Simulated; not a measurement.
**Monolayer of CdI2, 3 atoms, biaxial strain -4.0 %**

What do PBEsol, HSE06 and r²SCAN give for the perfect crystal in this cell, and at what cost?

All numbers are computed with an electronic-structure code (PAW, plane waves).

## (1) The starting cell

3 atoms (1 Cd, 2 I); a = 4.048 Å, b = 4.048 Å, c = 18.000 Å, α = 90.00°, β = 90.00°, γ = 120.00°.

The runs, in order: (2) PBEsol relaxation at a 9×9×1 mesh, on 7 threads of Arm Neoverse-V2; (3) HSE06 single point at a 6×6×1 mesh, on 7 threads of Arm Neoverse-V2; (4) r²SCAN single point at a 6×6×1 mesh, on 7 threads of Arm Neoverse-V2.

Coordinates:

```
CELL_PARAMETERS angstrom
4.04830 0.00000 0.00000
-2.02415 3.50593 0.00000
0.00000 0.00000 18.00000
ATOMIC_POSITIONS crystal
Cd 0.00000 0.00000 0.50000
I 0.33333 0.66667 0.59472
I 0.66667 0.33333 0.40528
```

## (2) Relaxing the atoms with PBEsol

Input file in.yaml:

```yaml
crystal:
  lattice:
    - [4.048302, 0.000000, 0.000000]
    - [-2.024150, 3.505932, 0.000000]
    - [0.000000, 0.000000, 18.000000]
  atoms:
    - { symbol: Cd, position: [0.000000, 0.000000, 0.500000] }
    - { symbol: I, position: [0.333333, 0.666667, 0.594716] }
    - { symbol: I, position: [0.666667, 0.333333, 0.405284] }
kpoints:
  mp_grid: { grid: [9, 9, 1] }
hamiltonian:
  xc: pbesol
scf:
  occupations: { method: fermi_dirac, width: 0.01 }
relax:
  f_tol: 0.03
  max_steps: 80
  escape_saddle: false
  adjacent_minimum: "off"
output:
  forces: true
  eigenvalues: true
  populations: true
```

The run is started by

```console
$ dft run in.yaml --threads 7 --pin off --max-ram 13300MiB --runs-dir r --events-out ev --progress --plain
```

Only the run's report was kept, not its log:

```
                           item            value
                    plane waves             4969
                       k points               12
                          bands               33
                      electrons               54
SCF iterations of the last step                4
               free energy (eV)      -23050.2335
        E at zero smearing (eV)      -23050.2335
              Fermi energy (eV)            0.366
           largest force (eV/Å)  0.002 on atom 2
```

It took 6 s on 7 threads of Arm Neoverse-V2, shared host; peak memory 0.88 GiB.

Step by step:

```
accepted step  energy change (eV)  largest force component (eV/Å)  SCF cycles
            1               0.000                           0.455           6
            2              -0.006                           0.375           5
            3              -0.033                           0.045           5
            4              -0.033                           0.002           4
```

Largest shifts, less the median shift:

```
atom  shift (Å)     dx     dy      dz
  I2      0.076  0.000  0.000   0.076
  I3      0.076  0.000  0.000  -0.076
 Cd1      0.000  0.000  0.000   0.000
```

Top filled level -0.750 eV, lowest empty level 1.491 eV: 2.24 eV apart at a 9×9×1 mesh.

The top filled level lies 5.90 eV and the lowest empty level 3.66 eV below the vacuum level.

## (3) HSE06 on the final geometry

Input file in.yaml:

```yaml
crystal:
  lattice:
    - [4.048302, -0.000001, 0.000000]
    - [-2.024150, 3.505932, 0.000000]
    - [0.000000, 0.000000, 18.000000]
  atoms:
    - { symbol: Cd, position: [0.000000, 0.000000, 0.500000] }
    - { symbol: I, position: [0.333333, 0.666667, 0.598932] }
    - { symbol: I, position: [0.666667, 0.333333, 0.401068] }
kpoints:
  mp_grid: { grid: [6, 6, 1] }
hamiltonian:
  xc: hse06
scf:
  occupations: { method: fermi_dirac, width: 0.01 }
output:
  forces: true
  eigenvalues: true
  populations: true
  eigenstates: { kpoints: [[0, 0, 0]], e_range: [-4.0, 4.0], localisation: true }
```

The run is started by

```console
$ dft run in.yaml --threads 7 --pin off --max-ram 13300MiB --runs-dir r --events-out ev --progress --plain
```

Only the run's report was kept, not its log:

```
                   item            value
            plane waves             4969
               k points                7
                  bands               33
              electrons               54
         SCF iterations               16
   outer exchange loops                2
       free energy (eV)      -23295.1461
E at zero smearing (eV)      -23295.1461
      Fermi energy (eV)            0.261
   largest force (eV/Å)  0.173 on atom 2
```

It took 45 s on 7 threads of Arm Neoverse-V2, shared host; peak memory 3.4 GiB.

At a 6×6×1 mesh the filled levels end at -1.338 eV and the empty ones begin at 1.863 eV, a spacing of 3.20 eV.

The largest force by HSE06 is 0.17 eV/Å, on I2: the geometry is not this level's minimum.

Planar mean of the electrostatic potential energy along c, from the vacuum level:

| z (Å) | v (eV) |
| --- | --- |
| 0.00 | 0.00 |
| 0.29 | 0.00 |
| 0.58 | 0.00 |
| 0.86 | 0.00 |
| 1.15 | 0.00 |
| 1.58 | 0.00 |
| 1.87 | 0.00 |
| 2.16 | 0.00 |
| 2.45 | 0.00 |
| 2.74 | 0.00 |
| 3.02 | 0.00 |
| 3.31 | 0.00 |
| 3.60 | 0.00 |
| 3.89 | 0.00 |
| 4.18 | 0.00 |
| 4.61 | -0.02 |
| 4.90 | -0.05 |
| 5.18 | -0.12 |
| 5.47 | -0.30 |
| 5.76 | -0.71 |
| 6.05 | -1.71 |
| 6.34 | -4.04 |
| 6.62 | -6.30 |
| 6.91 | -6.71 |
| 7.20 | -6.47 |
| 7.63 | -7.65 |
| 7.92 | -7.78 |
| 8.21 | -7.50 |
| 8.50 | -8.25 |
| 8.78 | -9.33 |
| 9.07 | -9.62 |
| 9.36 | -8.83 |
| 9.65 | -7.74 |
| 9.94 | -7.57 |
| 10.22 | -7.88 |
| 10.66 | -6.71 |
| 10.94 | -6.53 |
| 11.23 | -6.71 |
| 11.52 | -5.36 |
| 11.81 | -2.70 |
| 12.10 | -1.10 |
| 12.38 | -0.46 |
| 12.67 | -0.19 |
| 12.96 | -0.08 |
| 13.25 | -0.03 |
| 13.68 | -0.01 |
| 13.97 | 0.00 |
| 14.26 | 0.00 |
| 14.54 | 0.00 |
| 14.83 | 0.00 |
| 15.12 | 0.00 |
| 15.41 | 0.00 |
| 15.70 | 0.00 |
| 15.98 | 0.00 |
| 16.27 | 0.00 |
| 16.70 | 0.00 |
| 16.99 | 0.00 |
| 17.28 | 0.00 |
| 17.57 | 0.00 |
| 17.86 | 0.00 |

The top filled level lies 6.52 eV and the lowest empty level 3.32 eV below the vacuum level.

## (4) r²SCAN single point

in.yaml: that of step 3 with these lines changed.

```diff
@@ -12,3 +12,3 @@
 hamiltonian:
-  xc: hse06
+  xc: r2scan
 scf:
```

The run is started by

```console
$ dft run in.yaml --threads 7 --pin off --max-ram 13300MiB --runs-dir r --events-out ev --progress --plain
```

The log of this run was not kept. Its report gave:

```
                   item            value
            plane waves             6575
               k points                7
                  bands               33
              electrons               54
         SCF iterations                7
       free energy (eV)      -23326.2234
E at zero smearing (eV)      -23326.2234
      Fermi energy (eV)            0.339
   largest force (eV/Å)  0.217 on atom 2
```

Wall time 3.5 s (7 threads of Arm Neoverse-V2, shared host); peak memory 1.2 GiB.

Spacing of the frontier levels at a 6×6×1 mesh: 2.69 eV (-1.004 to 1.687 eV).

On these atoms r²SCAN leaves forces up to 0.22 eV/Å (on I2), as they were relaxed at another level of theory (and may have been on other k points).

The top filled level lies 6.20 eV and the lowest empty level 3.51 eV below the vacuum level.

## (5) Summary of results

| level | time | k points | top filled to lowest empty (eV) | top filled below vacuum (eV) | energy (eV/atom) |
| --- | --- | --- | --- | --- | --- |
| PBEsol, relaxation | 6 s (7 CPU threads) | 9×9×1 | 2.24 | 5.90 | -7683.4112 |
| HSE06 | 45 s (7 CPU threads) | 6×6×1 | 3.20 | 6.52 | -7765.0487 |
| r²SCAN | 3.5 s (7 CPU threads) | 6×6×1 | 2.69 | 6.20 | -7775.4078 |

```
     quantity                             value
   relaxation  4 recorded steps, 0.03 eV gained
largest shift      0.08 Å (I2 and others alike)
```

**What this shows.** The relaxation lowers the energy by 0.03 eV; the largest shift is 0.08 Å (I2 and others alike). At the same k points, r²SCAN gives a spacing 0.51 eV smaller than the 3.20 eV of HSE06. Rows on different k points differ by sampling as well as by level. The price of HSE06 is about 13 times the time of r²SCAN here. No spin–orbit coupling is included; with elements this heavy it would shift the edges.
